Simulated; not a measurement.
# Sr2CuO3: the cost of one run

Program: an electronic-structure code. Level of theory: DFT PBE+U (U_eff = 4 eV on Cu 3d), scalar-relativistic, plane waves, PAW. These are calculated values, not measurements.

**1. Starting point**

It takes space group Immm (No. 71, orthorhombic). The conventional cell has a = 3.536 Å, b = 3.980 Å, c = 12.717 Å, α = 90.00°, β = 90.00°, γ = 90.00°. Sr (site symmetry mm2) is surrounded by 7 O at 2.51 to 2.66 Å. Cu (site symmetry mmm) has 4 O at 1.98 to 1.99 Å as nearest neighbours. O (site symmetry mm2) has 1 Cu at 1.98 Å and 5 Sr at 2.51 to 2.66 Å as nearest neighbours. O (site symmetry mmm) has 2 Cu at 1.99 Å and 4 Sr at 2.57 Å as nearest neighbours.

Structure file:

```cif
data_structure
_symmetry_space_group_name_H-M 'P 1'
_symmetry_Int_Tables_number 1
_cell_length_a 6.8934
_cell_length_b 6.8934
_cell_length_c 6.8934
_cell_angle_alpha 150.278
_cell_angle_beta 146.438
_cell_angle_gamma 45.434
_cell_volume 89.49
loop_
_atom_site_label
_atom_site_type_symbol
_atom_site_fract_x
_atom_site_fract_y
_atom_site_fract_z
_atom_site_occupancy
Sr1 Sr 0.14666 0.64666 0.50000 1
Sr2 Sr 0.85334 0.35334 0.50000 1
Cu1 Cu 0.50000 0.00000 0.50000 1
O1 O 0.34425 0.84425 0.50000 1
O2 O 0.65575 0.15575 0.50000 1
O3 O 0.00000 0.00000 0.00000 1
```

This cell comes from an earlier session at PBE+U (U_eff = 4 eV on Cu 3d): 14.916 Å³/atom at -0.02 GPa, on a 10×10×10 mesh.

**2. Coarse mesh, to find the state of the open shells**

input.yaml

```yaml
crystal:
  lattice:
    - [1.7679663588, -1.9902141341, -6.3586153948]
    - [-1.7679663588, -1.9902141341, -6.3586153948]
    - [0.0, 7.9608565364, 0.0]
  atoms:
    - { symbol: Sr, position: [0.3533374171, -0.6466625829, -0.0733312915] }
    - { symbol: Sr, position: [-0.3533374171, -0.3533374171, 0.0733312915] }
    - { symbol: Cu, position: [0.0, 0.0, 0.25], spin: 1.0 }
    - { symbol: O, position: [0.1557545336, -0.8442454664, -0.1721227332] }
    - { symbol: O, position: [-0.1557545336, -0.1557545336, 0.1721227332] }
    - { symbol: O, position: [0.0, 0.0, 0.0] }
    - { symbol: Sr, position: [0.3533374171, -0.6466625829, 0.4266687085] }
    - { symbol: Sr, position: [-0.3533374171, -0.3533374171, 0.5733312915] }
    - { symbol: Cu, position: [0.0, 0.0, 0.75], spin: 1.0 }
    - { symbol: O, position: [0.1557545336, -0.8442454664, 0.3278772668] }
    - { symbol: O, position: [-0.1557545336, -0.1557545336, 0.6721227332] }
    - { symbol: O, position: [0.0, 0.0, 0.5] }
basis:
  ecutwfc: 420
  ecutrho_ratio: 4
kpoints:
  mp_grid: { grid: [4, 4, 2] }
hamiltonian:
  xc: pbe
  hubbard: { sites: [{ species: Cu, l: d, u_eff: 4.0 }] }
scf:
  occupations: { method: gaussian, width: 0.05 }
output:
  forces: true
  stress: true
  eigenvalues: true
  populations: true
  hubbard: { sites: [{ species: Cu, l: d }] }
magnetization:
  spin_polarized: true
```

Run with:

```
dft run input.yaml --threads 4 --pin off --max-ram 10240MiB --backend cpu --events-out ev --progress --plain --runs-dir out
```

Q: Estimate wall time and peak memory on 4 threads of Intel Xeon Platinum 8488C (Sapphire Rapids), shared host.

About 11 s, with a peak of 0.93 GiB.
